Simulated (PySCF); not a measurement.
# C7H9FO: runs on many settings, part 2 of 2

PySCF 2.14.0. Atoms count from 0.

## 6. J couplings: PBE0/STO-3G

Job settings and geometry (Å):

```
{"job": {"kind": "j", "xc": "PBE0", "basis": "STO-3G", "scf": {"guess": "1e", "damp": 0.9, "max_cycle": 91}}, "charge": 0, "multiplicity": 1}
C      2.615234     1.320845    -0.259647
C      1.602524     0.684285    -0.239399
C      0.380470    -0.094295    -0.226804
C      0.703805    -1.593372    -0.286070
F      1.274612    -1.932059    -1.486628
C     -0.591612     0.301494    -1.363146
C     -1.949298     0.454307    -0.650035
O     -1.796159    -0.099627     0.642286
C     -0.477076     0.177619     1.032632
H      3.502045     1.880030    -0.280331
H      1.418683    -1.873168     0.494963
H     -0.216224    -2.179927    -0.191361
H     -0.283144     1.234667    -1.831842
H     -0.617769    -0.472658    -2.127960
H     -2.220724     1.516367    -0.568206
H     -2.761385    -0.081759    -1.142155
H     -0.224879    -0.467110     1.875035
H     -0.367861     1.230680     1.332252
```

With the program's defaults for keys left out, this is: PBE0/STO-3G indirect spin-spin coupling, non-relativistic, gas phase.

Standard output:

```text
damping 0.90 in the first 6 cycles
final grid: 149616 points
cycle   1  E = -395.8241981864  dE =  8.202e+00  |g| = 5.982e+00  |ddm| = 2.492e+01
cycle   2  E = -401.3591095893  dE = -5.535e+00  |g| = 6.254e+00  |ddm| = 3.639e+00
cycle   3  E = -413.3366791999  dE = -1.198e+01  |g| = 5.989e+00  |ddm| = 9.391e+00
cycle   4  E = -421.5325201124  dE = -8.196e+00  |g| = 5.356e+00  |ddm| = 7.258e+00
cycle   5  E = -429.8786861118  dE = -8.346e+00  |g| = 4.506e+00  |ddm| = 4.738e+00
cycle   6  E = -412.3113446675  dE =  1.757e+01  |g| = 4.826e+00  |ddm| = 1.562e+01
cycle   7  E = -393.3208920870  dE =  1.899e+01  |g| = 5.365e+00  |ddm| = 2.407e+01
cycle   8  E = -426.7275817716  dE = -3.341e+01  |g| = 3.717e+00  |ddm| = 2.065e+01
cycle   9  E = -440.3415194361  dE = -1.361e+01  |g| = 1.125e+00  |ddm| = 6.979e+00
cycle  10  E = -440.8901958391  dE = -5.487e-01  |g| = 2.327e-01  |ddm| = 1.957e+00
cycle  11  E = -440.8990028257  dE = -8.807e-03  |g| = 1.724e-01  |ddm| = 4.216e-01
cycle  12  E = -440.9071919958  dE = -8.189e-03  |g| = 8.178e-02  |ddm| = 2.462e-01
cycle  13  E = -440.9081731601  dE = -9.812e-04  |g| = 7.039e-02  |ddm| = 1.390e-01
cycle  14  E = -440.9095288267  dE = -1.356e-03  |g| = 1.187e-02  |ddm| = 7.152e-02
cycle  15  E = -440.9095583741  dE = -2.955e-05  |g| = 7.548e-03  |ddm| = 2.011e-02
cycle  16  E = -440.9095775981  dE = -1.922e-05  |g| = 2.167e-03  |ddm| = 1.347e-02
cycle  17  E = -440.9095790612  dE = -1.463e-06  |g| = 2.053e-04  |ddm| = 3.076e-03
cycle  18  E = -440.9095790704  dE = -9.183e-09  |g| = 1.021e-04  |ddm| = 3.534e-04
cycle  19  E = -440.9095790734  dE = -3.069e-09  |g| = 4.705e-06  |ddm| = 1.311e-04
cycle  20  E = -440.9095790735  dE = -7.844e-12  |g| = 1.408e-06  |ddm| = 9.549e-06
converged SCF energy = -440.9095790735

Indirect spin-spin couplings (Hz)
  i      j    bonds     total        FC       PSO       DSO        SD
  0 C    4 F    4      0.167     0.280    -0.058    -0.092     0.037
  0 C    9 H    1    192.451   193.202    -1.553     0.802         -
  0 C   10 H    4     -0.406    -0.203    -0.132    -0.071         -
  0 C   11 H    4      0.729     1.056     0.072    -0.399         -
  0 C   12 H    4     -0.294    -0.096    -0.207     0.008         -
  0 C   13 H    4     -0.278    -0.035     0.016    -0.258         -
  0 C   16 H    4     -0.402    -0.178    -0.028    -0.196         -
  0 C   17 H    4     -0.408    -0.219    -0.174    -0.015         -
  1 C    4 F    3     -0.547    -1.067     0.489     0.163    -0.132
  1 C    9 H    2     17.961    15.227     3.836    -1.101         -
  1 C   10 H    3      1.733     1.396     0.085     0.252         -
  1 C   11 H    3      5.682     5.857     0.169    -0.344         -
  1 C   12 H    3      3.355     2.885     0.085     0.385         -
  1 C   13 H    3      1.272     1.265     0.109    -0.102         -
  1 C   14 H    4     -0.182    -0.200     0.082    -0.064         -
  1 C   15 H    4     -0.399    -0.220     0.130    -0.308         -
  1 C   16 H    3      0.730     0.631     0.101    -0.001         -
  1 C   17 H    3      2.239     1.805     0.082     0.353         -
  2 C    4 F    2      8.747     6.742     0.862     0.239     0.904
  2 C    9 H    3      2.403     2.796    -0.022    -0.371         -
  2 C   10 H    2     -2.028    -2.160    -0.029     0.161         -
  2 C   11 H    2     -1.423    -1.596    -0.035     0.208         -
  2 C   12 H    2     -3.730    -3.807    -0.073     0.151         -
  2 C   13 H    2     -3.725    -3.911    -0.003     0.189         -
  2 C   14 H    3      0.245     0.305     0.062    -0.122         -
  2 C   15 H    3      2.045     2.218     0.085    -0.258         -
  2 C   16 H    2     -2.215    -2.327    -0.004     0.116         -
  2 C   17 H    2     -2.241    -2.339    -0.085     0.184         -
  3 C    4 F    1   -221.023  -216.712   -11.552     1.247     5.994
  3 C    9 H    4     -1.401    -1.152    -0.011    -0.238         -
  3 C   10 H    1    113.225   112.263    -0.343     1.305         -
  3 C   11 H    1    112.005   111.019    -0.363     1.349         -
  3 C   12 H    3      2.297     2.496     0.078    -0.278         -
  3 C   13 H    3      2.839     2.586    -0.087     0.341         -
  3 C   14 H    4     -0.339    -0.117     0.093    -0.316         -
  3 C   16 H    3      2.155     1.772     0.031     0.352         -
  3 C   17 H    3      3.714     3.886     0.120    -0.292         -
  4 F    5 C    3     -0.386    -0.287    -0.181     0.155    -0.073
  4 F    8 C    3     -2.202    -2.572     0.282    -0.202     0.289
  4 F    9 H    5     -0.748    -0.187     0.112    -0.635    -0.039
  4 F   10 H    2     31.106    23.793    10.582    -0.314    -2.955
  4 F   11 H    2     30.726    23.347    10.581    -0.237    -2.967
  4 F   12 H    4      0.185     0.402     0.308    -0.426    -0.098
  4 F   13 H    4      0.817    -0.402    -0.191     1.584    -0.175
  4 F   15 H    5      0.294     0.025     0.772    -0.420    -0.082
  4 F   16 H    4      1.434     0.254     1.761    -0.821     0.240
  4 F   17 H    4      0.409     0.338     1.306    -1.259     0.024
  5 C    9 H    4     -1.409    -1.185    -0.002    -0.222         -
  5 C   10 H    3      3.235     3.519     0.093    -0.376         -
  5 C   11 H    3      1.004     0.873    -0.043     0.175         -
  5 C   12 H    1    109.558   108.759    -0.326     1.125         -
  5 C   13 H    1    109.793   108.940    -0.321     1.175         -
  5 C   14 H    2     -2.661    -2.552    -0.104    -0.005         -
  5 C   15 H    2     -2.920    -2.812    -0.049    -0.060         -
  5 C   16 H    3      2.761     3.074     0.099    -0.411         -
  5 C   17 H    3      0.555     0.585    -0.006    -0.023         -
  6 C    9 H    5     -0.153     0.047     0.018    -0.219         -
  6 C   10 H    4     -0.401    -0.145     0.068    -0.324         -
  6 C   12 H    2     -3.650    -3.606    -0.049     0.005         -
  6 C   13 H    2     -3.528    -3.476    -0.071     0.019         -
  6 C   14 H    1    111.699   110.879    -0.333     1.154         -
  6 C   15 H    1    113.636   112.822    -0.321     1.135         -
  6 C   16 H    3      5.514     6.045     0.038    -0.569         -
  6 C   17 H    3     -0.240    -0.106    -0.127    -0.008         -
  7 O    9 H    5      0.151     0.012     0.004     0.135         -
  7 O   12 H    3      0.545     0.367    -0.010     0.187         -
  7 O   13 H    3      0.238     0.101     0.034     0.103         -
  7 O   14 H    2     -2.127    -1.883    -0.272     0.028         -
  7 O   15 H    2     -7.702    -7.456    -0.253     0.006         -
  7 O   16 H    2     -8.385    -8.203    -0.179    -0.004         -
  7 O   17 H    2     -1.896    -1.715    -0.203     0.022         -
  8 C    9 H    4     -1.525    -1.330     0.009    -0.204         -
  8 C   10 H    3      0.613     0.471    -0.009     0.151         -
  8 C   11 H    3      0.856     0.681    -0.073     0.248         -
  8 C   12 H    3      0.393     0.544     0.007    -0.158         -
  8 C   13 H    3      1.552     1.805     0.070    -0.323         -
  8 C   14 H    3     -0.375    -0.180    -0.117    -0.077         -
  8 C   15 H    3      4.490     5.013     0.029    -0.552         -
  8 C   16 H    1    115.115   114.217    -0.358     1.255         -
  8 C   17 H    1    112.316   111.415    -0.371     1.272         -
  9 H   10 H    5     -0.491     0.164    -0.019    -0.636         -
  9 H   11 H    5     -1.298    -0.125     0.188    -1.361         -
  9 H   12 H    5     -0.326     0.221    -0.083    -0.464         -
  9 H   13 H    5     -0.817     0.096     0.099    -1.011         -
  9 H   14 H    6     -0.582    -0.024     0.053    -0.611         -
  9 H   15 H    6     -0.933    -0.075     0.154    -1.012         -
  9 H   16 H    5     -0.683     0.119     0.060    -0.862         -
  9 H   17 H    5     -0.389     0.178    -0.063    -0.504         -
 10 H   11 H    2     -8.980    -7.787     0.341    -1.534         -
 10 H   12 H    4     -0.424     0.856     0.426    -1.705         -
 10 H   13 H    4     -1.278     0.004     0.326    -1.608         -
 10 H   14 H    5     -1.066     0.049     0.362    -1.477         -
 10 H   15 H    5     -0.883     0.108     0.267    -1.259         -
 10 H   16 H    4      1.191    -0.194    -0.320     1.705         -
 10 H   17 H    4     -0.951    -0.296     0.253    -0.909         -
 11 H   12 H    4     -1.457    -0.280     0.375    -1.552         -
 11 H   13 H    4      0.736    -0.307    -0.291     1.334         -
 11 H   14 H    5     -0.945     0.013     0.301    -1.259         -
 11 H   15 H    5      0.447     0.030    -0.119     0.536         -
 11 H   16 H    4      0.652    -0.197    -0.204     1.053         -
 11 H   17 H    4     -1.399    -0.216     0.389    -1.571         -
 12 H   13 H    2    -13.241   -12.044     0.358    -1.555         -
 12 H   14 H    3      6.578     6.036    -0.284     0.826         -
 12 H   15 H    3      1.570     2.840     0.301    -1.570         -
 12 H   16 H    4     -1.810    -0.322     0.446    -1.934         -
 13 H   14 H    3      4.623     6.205     0.392    -1.975         -
 13 H   15 H    3      6.110     5.660    -0.227     0.677         -
 13 H   16 H    4     -0.979     0.278     0.395    -1.651         -
 13 H   17 H    4     -1.712    -0.291     0.463    -1.885         -
 14 H   15 H    2     -9.915    -8.470     0.415    -1.860         -
 14 H   16 H    4     -2.098    -0.443     0.340    -1.995         -
 14 H   17 H    4      1.440     0.738    -0.294     0.995         -
 15 H   16 H    4     -1.699     0.018     0.308    -2.025         -
 15 H   17 H    4     -2.001    -0.302     0.366    -2.064         -
 16 H   17 H    2     -9.503    -8.270     0.341    -1.573         -
```

Wall time 7.7 s (1 thread of Arm Neoverse V2, shared host).

A normal end doesn't make this result sound: the basis STO-3G is minimal. Its HOMO lies at -4.28 eV, against -7.53 eV in step 4 (PBE0/def2-SVP), a different level, so the two don't compare directly.

## 7. Comparing the runs: electronic excitations

Excitations and ground-state properties, with basis size and wall time:

```
                                run  lowest singlet (eV)  brightest (eV)      f  gap (eV)  α (Å³)  μ (D)  functions  time
PBE0/def2-SVPD in dimethylsulfoxide                 6.81            9.04  0.251      8.38   16.26   1.40        258  54 s
                         PBE0/3-21G                 7.10           10.60  0.254      8.72    9.37   0.99         99  20 s
            PBE0/def2-SVPD in water                 6.79            7.61  0.057      8.38   16.34   1.40        258  68 s
```

The continuum's effect on the ground state:

```
          solvent      ε  polarisation energy (Eh)  μ (D)
dimethylsulfoxide  46.83                   -0.0118   1.40
            water  78.36                   -0.0120   1.40
```

## 8. What came out

This closing draws on all 2 parts.

| quantity | value |
| --- | --- |
| lowest singlet (PBE0/def2-SVPD) | 6.81 eV (182 nm), f = 0.000 |
| brightest single state of those computed | state 21, 9.04 eV, f = 0.251 |
| lowest triplet | 5.50 eV |
| ¹³C shifts against TMS (PBE0/def2-SVP) | 87.2, 84.0, 75.1, 71.3, 67.4, 42.5, 35.9 ppm |
| ¹H shifts against TMS (PBE0/def2-SVP) | 4.51, 4.19, 4.04, 3.80, 3.55, 3.50, 2.51, 2.00, 1.38 ppm |
| ¹⁹F shifts against CFCl3 (PBE0/def2-SVP) | -218.2 ppm |
| ¹⁷O shifts against H2O (PBE0/def2-SVP) | 62.1 ppm |
| range of the lowest singlet | 6.79 to 7.10 eV |
| property runs in this session | 5, of which 0 failed and 1 gave unsound results |

What this shows: Single values in the summary come from the first sound run of each kind (PBE0/def2-SVPD; PBE0/def2-SVP), which need not be the best level. The lowest singlet, at 6.81 eV, is HOMO−1→LUMO+1 0.46, HOMO−2→LUMO+2 0.17 and is dark; of the 25 states computed, the strongest absorption comes from state 21 at 9.04 eV. The lowest triplet lies 1.30 eV below the lowest singlet. At PBE0/def2-SVP: Shielding is most anisotropic at C1 (span 281 ppm, paramagnetic term -141 ppm). The lowest singlet runs from 6.79 eV (PBE0/def2-SVPD in water) to 7.10 eV (PBE0/3-21G), while the orbital gap spans 8.38 to 8.72 eV. Some runs use the Tamm-Dancoff approximation and others full TDDFT, which shifts states apart from functional and basis. The lowest state need not be the same one in every run. The runs solved for a few states only, so the brightest column depends on that window. The continuum holds electrostatics alone: no hydrogen bonds to the solvent, and the gas-phase geometry is kept.
